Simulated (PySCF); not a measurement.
# CrH4O4+: ligand-field states

Wanted: ligand-field states for CrH4O4+.

Computed with PySCF 2.14.0 and routines of our own; the level stands in each step. Atoms count from 0.

### 1 The starting structure

9 atoms, charge 1, states of the metal's open shell are computed; geometry from: model geometry, bond lengths from ionic radii.

### 2 Ligand-field states: state-averaged CASSCF

Job settings and geometry (Å):

```
{"job": {"kind": "lf", "basis": {"metal": "x2c-TZVPall", "ligand": "x2c-SVPall"}, "nevpt": true}, "charge": 1, "metal": "Cr", "open_shell": "d1"}
Cr     0.000000     0.000000     0.000000
O      0.981495     0.981495     0.981496
H      0.727579     1.858950     1.293265
O     -0.981495    -0.981495     0.981496
H     -0.727579    -1.858950     1.293265
O     -0.981495     0.981495    -0.981496
H     -1.858950     0.727579    -1.293265
O      0.981495    -0.981495    -0.981496
H      1.858950    -0.727579    -1.293265
```

Method: state-averaged CASSCF of the metal d shell, SC-NEVPT2 on the averaged canonical orbitals, state-interaction spin-orbit coupling.

Started as:

```console
OMP_NUM_THREADS=1 python lf_run.py task.json out
```

The driver reads the jobs from task.json and runs them one after another.

The program printed:

```text
basis functions 124, electrons 59, active (1e, 5o)
stage 1: DIIS on the effective Fock matrix, level shift 0.30
cycle   1  E = -1350.6618084263  dE = -1.351e+03  max|g| = 3.945e-01
cycle   2  E = -1350.7024232803  dE = -4.061e-02  max|g| = 5.132e-01
cycle   3  E = -1347.9552287295  dE =  2.747e+00  max|g| = 1.393e+00
cycle   4  E = -1348.8904059225  dE = -9.352e-01  max|g| = 6.922e-01
cycle   5  E = -1342.7009523410  dE =  6.189e+00  max|g| = 4.020e+00
cycle   6  E = -1348.9632806490  dE = -6.262e+00  max|g| = 7.370e-01
cycle   7  E = -1344.7120253934  dE =  4.251e+00  max|g| = 3.334e+00
cycle   8  E = -1347.0246062943  dE = -2.313e+00  max|g| = 2.471e+00
cycle   9  E = -1345.4555762021  dE =  1.569e+00  max|g| = 3.555e+00
cycle  10  E = -1346.9654271162  dE = -1.510e+00  max|g| = 2.175e+00
cycle  11  E = -1346.7175536932  dE =  2.479e-01  max|g| = 2.719e+00
cycle  12  E = -1345.9277006496  dE =  7.899e-01  max|g| = 3.663e+00
cycle  13  E = -1345.5717915555  dE =  3.559e-01  max|g| = 3.810e+00
cycle  14  E = -1345.6944396360  dE = -1.226e-01  max|g| = 3.773e+00
cycle  15  E = -1346.1849994494  dE = -4.906e-01  max|g| = 3.525e+00
stage 2: quasi-Newton rotations from the point of smallest gradient
cycle  17  E = -1350.7902527273  dE = -1.284e-01  max|g| = 3.247e-01
cycle  18  E = -1350.8873152265  dE = -9.706e-02  max|g| = 1.635e-01
cycle  19  E = -1350.9002977878  dE = -1.298e-02  max|g| = 1.024e-01
cycle  20  E = -1350.9115761802  dE = -1.128e-02  max|g| = 1.224e-02
cycle  21  E = -1350.9118485369  dE = -2.724e-04  max|g| = 9.582e-03
cycle  22  E = -1350.9120348223  dE = -1.863e-04  max|g| = 4.722e-03
cycle  23  E = -1350.9120469494  dE = -1.213e-05  max|g| = 1.528e-03
cycle  24  E = -1350.9120502247  dE = -3.275e-06  max|g| = 7.011e-04
cycle  25  E = -1350.9120510139  dE = -7.892e-07  max|g| = 3.964e-04
cycle  26  E = -1350.9120511859  dE = -1.719e-07  max|g| = 1.274e-04
cycle  27  E = -1350.9120512096  dE = -2.373e-08  max|g| = 8.576e-05
cycle  28  E = -1350.9120512164  dE = -6.783e-09  max|g| = 3.444e-05
cycle  29  E = -1350.9120512175  dE = -1.087e-09  max|g| = 7.394e-06
converged average energy = -1350.9120512175

 mult deg   label        CASSCF/cm-1   NEVPT2/cm-1
   2   1   2B                  0.0           0.0
   2   1   2A               6199.7       10398.8
   2   2   2E              18340.9       21340.0
   2   1   2B              19832.1       23636.7

spin-orbit levels / cm-1
      0.00  x2  2B 1.00
  10394.96  x2  2A 1.00
  21290.65  x2  2E 1.00
  21403.36  x2  2E 1.00
  23646.45  x2  2B 1.00
```

It took 5.5 s on 1 thread of Arm Neoverse V1, shared host; peak memory 0.29 GiB.

Warnings kept with the result: strongly covalent, metal-shell active space is small for this complex.

In short:

```csv
quantity,value
spin-orbit constant ζ,218 cm⁻¹
```

Powder susceptibility:

```csv
T (K),χT (cm³ K/mol),μ(eff)
2,0.365,1.71
5,0.365,1.71
10,0.365,1.71
20,0.365,1.71
30,0.365,1.71
50,0.366,1.71
75,0.366,1.71
100,0.367,1.71
150,0.368,1.72
200,0.369,1.72
250,0.370,1.72
300,0.371,1.72
```

The fields below are evaluated on a grid from the run's orbitals.

The spin density lies nearest to Cr0 86 %.

### 3 Ligand-field states: state-averaged CASSCF (angle to the S4 axis at 45°)

Job settings and geometry (Å):

```
{"job": {"kind": "lf", "basis": {"metal": "x2c-TZVPall", "ligand": "x2c-SVPall"}, "nevpt": true, "reuse": true}, "charge": 1, "metal": "Cr", "open_shell": "d1"}
Cr     0.000000     0.000000     0.000000
O      0.850000     0.850000     1.202082
H      0.554315     1.685685     1.583919
O     -0.850000    -0.850000     1.202082
H     -0.554315    -1.685685     1.583919
O     -0.850000     0.850000    -1.202082
H     -1.685685     0.554315    -1.583919
O      0.850000    -0.850000    -1.202082
H      1.685685    -0.554315    -1.583919
```

Level: state-averaged CASSCF of the metal d shell, SC-NEVPT2 on the averaged canonical orbitals, state-interaction spin-orbit coupling.

The program printed:

```text
basis functions 124, electrons 59, active (1e, 5o)
start from the orbitals of the previous structure
stage 1: DIIS on the effective Fock matrix, level shift 0.30
cycle   1  E = -1346.4713824750  dE = -1.346e+03  max|g| = 3.192e+00
cycle   2  E = -1350.3452988130  dE = -3.874e+00  max|g| = 8.057e-01
cycle   3  E = -1350.3231020561  dE =  2.220e-02  max|g| = 5.963e-01
cycle   4  E = -1350.8117448275  dE = -4.886e-01  max|g| = 1.778e-01
cycle   5  E = -1350.8625158690  dE = -5.077e-02  max|g| = 8.608e-02
cycle   6  E = -1350.8680078749  dE = -5.492e-03  max|g| = 4.980e-02
cycle   7  E = -1350.8667271186  dE =  1.281e-03  max|g| = 8.187e-02
cycle   8  E = -1350.8651033169  dE =  1.624e-03  max|g| = 9.157e-02
cycle   9  E = -1350.8642847021  dE =  8.186e-04  max|g| = 9.270e-02
cycle  10  E = -1350.8620146138  dE =  2.270e-03  max|g| = 1.105e-01
cycle  11  E = -1350.8570810515  dE =  4.934e-03  max|g| = 1.341e-01
cycle  12  E = -1350.8413296945  dE =  1.575e-02  max|g| = 1.783e-01
cycle  13  E = -1350.8080570631  dE =  3.327e-02  max|g| = 2.512e-01
cycle  14  E = -1350.7396362487  dE =  6.842e-02  max|g| = 3.736e-01
cycle  15  E = -1350.6035534312  dE =  1.361e-01  max|g| = 5.814e-01
stage 2: quasi-Newton rotations from the point of smallest gradient
cycle  18  E = -1350.8699277409  dE = -1.920e-03  max|g| = 2.132e-02
cycle  19  E = -1350.8709845601  dE = -1.057e-03  max|g| = 8.848e-03
cycle  20  E = -1350.8711280877  dE = -1.435e-04  max|g| = 3.355e-03
cycle  21  E = -1350.8711472130  dE = -1.913e-05  max|g| = 1.471e-03
cycle  22  E = -1350.8711514974  dE = -4.284e-06  max|g| = 6.963e-04
cycle  23  E = -1350.8711526560  dE = -1.159e-06  max|g| = 2.864e-04
cycle  24  E = -1350.8711529894  dE = -3.334e-07  max|g| = 1.314e-04
cycle  25  E = -1350.8711530342  dE = -4.482e-08  max|g| = 4.548e-05
cycle  26  E = -1350.8711530386  dE = -4.382e-09  max|g| = 1.721e-05
cycle  27  E = -1350.8711530393  dE = -6.778e-10  max|g| = 8.768e-06
converged average energy = -1350.8711530393

 mult deg   label        CASSCF/cm-1   NEVPT2/cm-1
   2   1   2B                  0.0           0.0
   2   1   2A               9628.4       13086.7
   2   1   2B              12816.0       17133.8
   2   2   2E              23873.4       27024.2

spin-orbit levels / cm-1
      0.00  x2  2B 1.00
  13085.30  x2  2A 1.00
  17141.20  x2  2B 1.00
  26973.56  x2  2E 1.00
  27091.69  x2  2E 1.00
```

It took 4.2 s on 1 thread of Arm Neoverse V1, shared host; peak memory 0.29 GiB.

Warnings kept with the result: strongly covalent, metal-shell active space is small for this complex.

From this job:

```csv
quantity,value
spin-orbit constant ζ,216 cm⁻¹
```

Powder susceptibility:

```csv
T (K),χT (cm³ K/mol),μ(eff)
2,0.362,1.70
20,0.363,1.70
100,0.365,1.71
300,0.371,1.72
```

### 4 Ligand-field states: state-averaged CASSCF (angle to the S4 axis at 50°)

Job settings and geometry (Å):

```
{"job": {"kind": "lf", "basis": {"metal": "x2c-TZVPall", "ligand": "x2c-SVPall"}, "nevpt": true, "reuse": true}, "charge": 1, "metal": "Cr", "open_shell": "d1"}
Cr     0.000000     0.000000     0.000000
O      0.920848     0.920848     1.092739
H      0.647667     1.779038     1.439844
O     -0.920848    -0.920848     1.092739
H     -0.647667    -1.779038     1.439844
O     -0.920848     0.920848    -1.092739
H     -1.779038     0.647667    -1.439844
O      0.920848    -0.920848    -1.092739
H      1.779038    -0.647667    -1.439844
```

Level: state-averaged CASSCF of the metal d shell, SC-NEVPT2 on the averaged canonical orbitals, state-interaction spin-orbit coupling.

The program printed (excerpt; [...] marks lines left out):

```text
basis functions 124, electrons 59, active (1e, 5o)
start from the orbitals of the previous structure
stage 1: DIIS on the effective Fock matrix, level shift 0.30
cycle   1  E = -1349.2394311664  dE = -1.349e+03  max|g| = 1.555e+00
cycle   2  E = -1350.7624672841  dE = -1.523e+00  max|g| = 3.913e-01
cycle   3  E = -1350.8128220022  dE = -5.035e-02  max|g| = 3.312e-01
cycle   4  E = -1350.8914215487  dE = -7.860e-02  max|g| = 9.060e-02
cycle   5  E = -1350.8877752875  dE =  3.646e-03  max|g| = 1.629e-01
cycle   6  E = -1350.8878043780  dE = -2.909e-05  max|g| = 1.750e-01
cycle   7  E = -1350.8916582282  dE = -3.854e-03  max|g| = 1.482e-01
cycle   8  E = -1350.8982492152  dE = -6.591e-03  max|g| = 8.670e-02
cycle   9  E = -1350.9006519248  dE = -2.403e-03  max|g| = 4.105e-02
cycle  10  E = -1350.9012654574  dE = -6.135e-04  max|g| = 1.953e-02
[... 6 cycles left out ...]
cycle  17  E = -1350.9014266938  dE = -1.646e-05  max|g| = 4.645e-03
cycle  18  E = -1350.9014302831  dE = -3.589e-06  max|g| = 4.300e-03
cycle  19  E = -1350.9014306763  dE = -3.932e-07  max|g| = 4.118e-03
cycle  20  E = -1350.9014395851  dE = -8.909e-06  max|g| = 2.899e-03
cycle  21  E = -1350.9014437851  dE = -4.200e-06  max|g| = 2.060e-03
cycle  22  E = -1350.9014438751  dE = -9.001e-08  max|g| = 2.074e-03
cycle  23  E = -1350.9014424347  dE =  1.440e-06  max|g| = 2.529e-03
cycle  24  E = -1350.9014408796  dE =  1.555e-06  max|g| = 2.709e-03
cycle  25  E = -1350.9014366316  dE =  4.248e-06  max|g| = 3.752e-03
cycle  26  E = -1350.9014307646  dE =  5.867e-06  max|g| = 4.957e-03
stage 2: quasi-Newton rotations from the point of smallest gradient
cycle  29  E = -1350.9014456765  dE = -1.891e-06  max|g| = 7.597e-04
cycle  30  E = -1350.9014465883  dE = -9.118e-07  max|g| = 2.564e-04
cycle  31  E = -1350.9014467801  dE = -1.919e-07  max|g| = 1.401e-04
cycle  32  E = -1350.9014468267  dE = -4.661e-08  max|g| = 5.607e-05
cycle  33  E = -1350.9014468382  dE = -1.145e-08  max|g| = 2.690e-05
cycle  34  E = -1350.9014468403  dE = -2.145e-09  max|g| = 1.434e-05
cycle  35  E = -1350.9014468407  dE = -3.452e-10  max|g| = 5.537e-06
converged average energy = -1350.9014468407

 mult deg   label        CASSCF/cm-1   NEVPT2/cm-1
   2   1   2B                  0.0           0.0
   2   1   2A               7935.9       11999.0
   2   1   2B              16359.5       20370.5
   2   2   2E              21109.3       24153.0

spin-orbit levels / cm-1
      0.00  x2  2B 1.00
  11996.16  x2  2A 1.00
  20375.87  x2  2B 1.00
  24103.55  x2  2E 1.00
  24220.84  x2  2E 1.00
```

Wall time 5 s (1 thread of Arm Neoverse V1, shared host); peak memory 0.29 GiB.

Warnings kept with the result: strongly covalent, metal-shell active space is small for this complex.

Key values:

```csv
quantity,value
spin-orbit constant ζ,217 cm⁻¹
```

Powder susceptibility:

```csv
T (K),χT (cm³ K/mol),μ(eff)
2,0.364,1.71
20,0.364,1.71
100,0.366,1.71
300,0.371,1.72
```

### 5 Ligand-field states: state-averaged CASSCF (angle to the S4 axis at 60°)

Job settings and geometry (Å):

```
{"job": {"kind": "lf", "basis": {"metal": "x2c-TZVPall", "ligand": "x2c-SVPall"}, "nevpt": true, "reuse": true}, "charge": 1, "metal": "Cr", "open_shell": "d1"}
Cr     0.000000     0.000000     0.000000
O      1.041033     1.041033     0.850000
H      0.806029     1.937400     1.120000
O     -1.041033    -1.041033     0.850000
H     -0.806029    -1.937400     1.120000
O     -1.041033     1.041033    -0.850000
H     -1.937400     0.806029    -1.120000
O      1.041033    -1.041033    -0.850000
H      1.937400    -0.806029    -1.120000
```

Level: state-averaged CASSCF of the metal d shell, SC-NEVPT2 on the averaged canonical orbitals, state-interaction spin-orbit coupling.

The program printed:

```text
basis functions 124, electrons 59, active (1e, 5o)
start from the orbitals of the previous structure
stage 1: DIIS on the effective Fock matrix, level shift 0.30
cycle   1  E = -1346.7161568838  dE = -1.347e+03  max|g| = 2.495e+00
cycle   2  E = -1350.4769026369  dE = -3.761e+00  max|g| = 5.249e-01
cycle   3  E = -1350.5493066724  dE = -7.240e-02  max|g| = 6.162e-01
cycle   4  E = -1350.8143429347  dE = -2.650e-01  max|g| = 3.122e-01
cycle   5  E = -1350.8451436019  dE = -3.080e-02  max|g| = 3.453e-01
cycle   6  E = -1350.8574128304  dE = -1.227e-02  max|g| = 3.370e-01
cycle   7  E = -1350.8721531433  dE = -1.474e-02  max|g| = 2.864e-01
cycle   8  E = -1350.8958376039  dE = -2.368e-02  max|g| = 1.620e-01
cycle   9  E = -1350.9080169590  dE = -1.218e-02  max|g| = 2.357e-02
cycle  10  E = -1350.9055357202  dE =  2.481e-03  max|g| = 7.896e-02
cycle  11  E = -1350.9022352188  dE =  3.301e-03  max|g| = 1.128e-01
cycle  12  E = -1350.9020564444  dE =  1.788e-04  max|g| = 1.131e-01
cycle  13  E = -1350.9022612403  dE = -2.048e-04  max|g| = 1.114e-01
cycle  14  E = -1350.9042162735  dE = -1.955e-03  max|g| = 9.585e-02
cycle  15  E = -1350.9054659603  dE = -1.250e-03  max|g| = 8.098e-02
stage 2: quasi-Newton rotations from the point of smallest gradient
cycle  17  E = -1350.9086019845  dE = -5.850e-04  max|g| = 2.228e-02
cycle  18  E = -1350.9089303023  dE = -3.283e-04  max|g| = 1.035e-02
cycle  19  E = -1350.9090280797  dE = -9.778e-05  max|g| = 3.045e-03
cycle  20  E = -1350.9090491794  dE = -2.110e-05  max|g| = 1.860e-03
cycle  21  E = -1350.9090542755  dE = -5.096e-06  max|g| = 7.897e-04
cycle  22  E = -1350.9090554630  dE = -1.187e-06  max|g| = 4.250e-04
cycle  23  E = -1350.9090556739  dE = -2.109e-07  max|g| = 2.064e-04
cycle  24  E = -1350.9090557394  dE = -6.554e-08  max|g| = 5.797e-05
cycle  25  E = -1350.9090557498  dE = -1.033e-08  max|g| = 2.791e-05
cycle  26  E = -1350.9090557523  dE = -2.541e-09  max|g| = 1.468e-05
cycle  27  E = -1350.9090557529  dE = -5.703e-10  max|g| = 4.797e-06
converged average energy = -1350.9090557529

 mult deg   label        CASSCF/cm-1   NEVPT2/cm-1
   2   1   2B                  0.0           0.0
   2   1   2A               4242.1        8171.0
   2   2   2E              15137.2       18200.6
   2   1   2B              23858.8       27599.5

spin-orbit levels / cm-1
      0.00  x2  2B 1.00
   8166.41  x2  2A 1.00
  18149.00  x2  2E 1.00
  18269.34  x2  2E 1.00
  27606.47  x2  2B 1.00
```

Wall time 4.2 s (1 thread of Arm Neoverse V1, shared host); peak memory 0.29 GiB.

Warnings kept with the result: strongly covalent, metal-shell active space is small for this complex.

From this job:

```csv
quantity,value
spin-orbit constant ζ,220 cm⁻¹
```

Powder susceptibility:

```csv
T (K),χT (cm³ K/mol),μ(eff)
2,0.365,1.71
20,0.365,1.71
100,0.367,1.71
300,0.371,1.72
```

### 6 Ligand-field states: state-averaged CASSCF (angle to the S4 axis at 65°)

Job settings and geometry (Å):

```
{"job": {"kind": "lf", "basis": {"metal": "x2c-TZVPall", "ligand": "x2c-SVPall"}, "nevpt": true, "reuse": true}, "charge": 1, "metal": "Cr", "open_shell": "d1"}
Cr     0.000000     0.000000     0.000000
O      1.089456     1.089456     0.718451
H      0.869833     2.001204     0.946665
O     -1.089456    -1.089456     0.718451
H     -0.869833    -2.001204     0.946665
O     -1.089456     1.089456    -0.718451
H     -2.001204     0.869833    -0.946665
O      1.089456    -1.089456    -0.718451
H      2.001204    -0.869833    -0.946665
```

Level: state-averaged CASSCF of the metal d shell, SC-NEVPT2 on the averaged canonical orbitals, state-interaction spin-orbit coupling.

The program printed:

```text
basis functions 124, electrons 59, active (1e, 5o)
start from the orbitals of the previous structure
stage 1: DIIS on the effective Fock matrix, level shift 0.30
cycle   1  E = -1349.3968192227  dE = -1.349e+03  max|g| = 1.325e+00
cycle   2  E = -1350.7700247156  dE = -1.373e+00  max|g| = 2.844e-01
cycle   3  E = -1350.8256670046  dE = -5.564e-02  max|g| = 2.724e-01
cycle   4  E = -1350.8777813949  dE = -5.211e-02  max|g| = 1.072e-01
cycle   5  E = -1350.8763593844  dE =  1.422e-03  max|g| = 1.945e-01
cycle   6  E = -1350.8742193120  dE =  2.140e-03  max|g| = 2.146e-01
cycle   7  E = -1350.8717095336  dE =  2.510e-03  max|g| = 2.299e-01
cycle   8  E = -1350.8644590637  dE =  7.250e-03  max|g| = 2.591e-01
cycle   9  E = -1350.8568986496  dE =  7.560e-03  max|g| = 2.686e-01
cycle  10  E = -1350.8442130561  dE =  1.269e-02  max|g| = 2.963e-01
cycle  11  E = -1350.8188342996  dE =  2.538e-02  max|g| = 3.467e-01
cycle  12  E = -1350.7713456193  dE =  4.749e-02  max|g| = 4.314e-01
cycle  13  E = -1350.7536120764  dE =  1.773e-02  max|g| = 4.190e-01
cycle  14  E = -1350.7602091015  dE = -6.597e-03  max|g| = 3.619e-01
cycle  15  E = -1350.7667456042  dE = -6.537e-03  max|g| = 3.180e-01
stage 2: quasi-Newton rotations from the point of smallest gradient
cycle  18  E = -1350.8889993980  dE = -1.122e-02  max|g| = 4.864e-02
cycle  19  E = -1350.8941225537  dE = -5.123e-03  max|g| = 2.303e-02
cycle  20  E = -1350.8951038998  dE = -9.813e-04  max|g| = 8.502e-03
cycle  21  E = -1350.8953065326  dE = -2.026e-04  max|g| = 3.523e-03
cycle  22  E = -1350.8953494973  dE = -4.296e-05  max|g| = 2.453e-03
cycle  23  E = -1350.8953607866  dE = -1.129e-05  max|g| = 1.403e-03
cycle  24  E = -1350.8953650466  dE = -4.260e-06  max|g| = 4.561e-04
cycle  25  E = -1350.8953659640  dE = -9.174e-07  max|g| = 2.046e-04
cycle  26  E = -1350.8953661308  dE = -1.668e-07  max|g| = 1.066e-04
cycle  27  E = -1350.8953661548  dE = -2.401e-08  max|g| = 3.900e-05
cycle  28  E = -1350.8953661594  dE = -4.561e-09  max|g| = 1.878e-05
cycle  29  E = -1350.8953661605  dE = -1.091e-09  max|g| = 1.147e-05
cycle  30  E = -1350.8953661609  dE = -4.025e-10  max|g| = 7.017e-06
converged average energy = -1350.8953661609

 mult deg   label        CASSCF/cm-1   NEVPT2/cm-1
   2   1   2B                  0.0           0.0
   2   1   2A               2478.0        5797.9
   2   2   2E              12114.7       15373.5
   2   1   2B              27765.8       31654.7

spin-orbit levels / cm-1
      0.00  x2  2B 1.00
   5793.06  x2  2A 1.00
  15316.57  x2  2E 1.00
  15448.80  x2  2E 1.00
  31661.28  x2  2B 1.00
```

Wall time 4.5 s (1 thread of Arm Neoverse V1, shared host); peak memory 0.29 GiB.

Warnings kept with the result: strongly covalent, metal-shell active space is small for this complex.

In short:

```csv
quantity,value
spin-orbit constant ζ,222 cm⁻¹
```

Powder susceptibility:

```csv
T (K),χT (cm³ K/mol),μ(eff)
2,0.364,1.71
20,0.365,1.71
100,0.367,1.71
300,0.371,1.72
```

### 7 Ligand-field states: state-averaged CASSCF (angle to the S4 axis at 72°)

Job settings and geometry (Å):

```
{"job": {"kind": "lf", "basis": {"metal": "x2c-TZVPall", "ligand": "x2c-SVPall"}, "nevpt": true, "reuse": true}, "charge": 1, "metal": "Cr", "open_shell": "d1"}
Cr     0.000000     0.000000     0.000000
O      1.143247     1.143247     0.525329
H      0.940711     2.072082     0.692198
O     -1.143247    -1.143247     0.525329
H     -0.940711    -2.072082     0.692198
O     -1.143247     1.143247    -0.525329
H     -2.072082     0.940711    -0.692198
O      1.143247    -1.143247    -0.525329
H      2.072082    -0.940711    -0.692198
```

With the program's defaults for keys left out, this is: state-averaged CASSCF of the metal d shell, SC-NEVPT2 on the averaged canonical orbitals, state-interaction spin-orbit coupling.

The program printed:

```text
basis functions 124, electrons 59, active (1e, 5o)
start from the orbitals of the previous structure
stage 1: DIIS on the effective Fock matrix, level shift 0.30
cycle   1  E = -1348.1073657818  dE = -1.348e+03  max|g| = 1.834e+00
cycle   2  E = -1350.5646206650  dE = -2.457e+00  max|g| = 4.074e-01
cycle   3  E = -1350.4764491301  dE =  8.817e-02  max|g| = 6.691e-01
cycle   4  E = -1350.8023578757  dE = -3.259e-01  max|g| = 1.743e-01
cycle   5  E = -1350.8548436464  dE = -5.249e-02  max|g| = 6.476e-02
cycle   6  E = -1350.8581118123  dE = -3.268e-03  max|g| = 5.023e-02
cycle   7  E = -1350.8492973799  dE =  8.814e-03  max|g| = 1.297e-01
cycle   8  E = -1350.8249756093  dE =  2.432e-02  max|g| = 2.457e-01
cycle   9  E = -1350.7988876794  dE =  2.609e-02  max|g| = 3.291e-01
cycle  10  E = -1350.7372614423  dE =  6.163e-02  max|g| = 4.770e-01
cycle  11  E = -1350.5737553560  dE =  1.635e-01  max|g| = 7.494e-01
cycle  12  E = -1350.2060273364  dE =  3.677e-01  max|g| = 1.224e+00
cycle  13  E = -1349.6080063424  dE =  5.980e-01  max|g| = 1.482e+00
cycle  14  E = -1348.7159007752  dE =  8.921e-01  max|g| = 1.629e+00
cycle  15  E = -1347.4549515299  dE =  1.261e+00  max|g| = 2.402e+00
stage 2: quasi-Newton rotations from the point of smallest gradient
cycle  17  E = -1350.8596783354  dE = -1.567e-03  max|g| = 7.053e-02
cycle  18  E = -1350.8635806695  dE = -3.902e-03  max|g| = 2.368e-02
cycle  19  E = -1350.8639019296  dE = -3.213e-04  max|g| = 4.745e-03
cycle  20  E = -1350.8639735553  dE = -7.163e-05  max|g| = 2.787e-03
cycle  21  E = -1350.8639935971  dE = -2.004e-05  max|g| = 1.196e-03
cycle  22  E = -1350.8639962231  dE = -2.626e-06  max|g| = 7.172e-04
cycle  23  E = -1350.8639974692  dE = -1.246e-06  max|g| = 3.994e-04
cycle  24  E = -1350.8639977284  dE = -2.592e-07  max|g| = 2.051e-04
cycle  25  E = -1350.8639978337  dE = -1.053e-07  max|g| = 1.022e-04
cycle  26  E = -1350.8639978465  dE = -1.278e-08  max|g| = 3.599e-05
cycle  27  E = -1350.8639978491  dE = -2.571e-09  max|g| = 1.072e-05
cycle  28  E = -1350.8639978497  dE = -6.330e-10  max|g| = 6.123e-06
converged average energy = -1350.8639978497

 mult deg   label        CASSCF/cm-1   NEVPT2/cm-1
   2   1   2B                  0.0           0.0
   2   1   2A                223.4        2180.1
   2   2   2E               8272.8       12044.6
   2   1   2B              33020.2       37534.5

spin-orbit levels / cm-1
      0.00  x2  2B 1.00
   2176.10  x2  2A 1.00
  11974.04  x2  2E 1.00
  12134.53  x2  2E 1.00
  37541.07  x2  2B 1.00
```

Wall time 4.2 s (1 thread of Arm Neoverse V1, shared host); peak memory 0.29 GiB.

Warnings kept with the result: strongly covalent, metal-shell active space is small for this complex.

In short:

```csv
quantity,value
spin-orbit constant ζ,228 cm⁻¹
```

Powder susceptibility:

```csv
T (K),χT (cm³ K/mol),μ(eff)
2,0.363,1.70
20,0.363,1.71
100,0.365,1.71
300,0.371,1.72
```

(Part 1 of 2 ends here.)
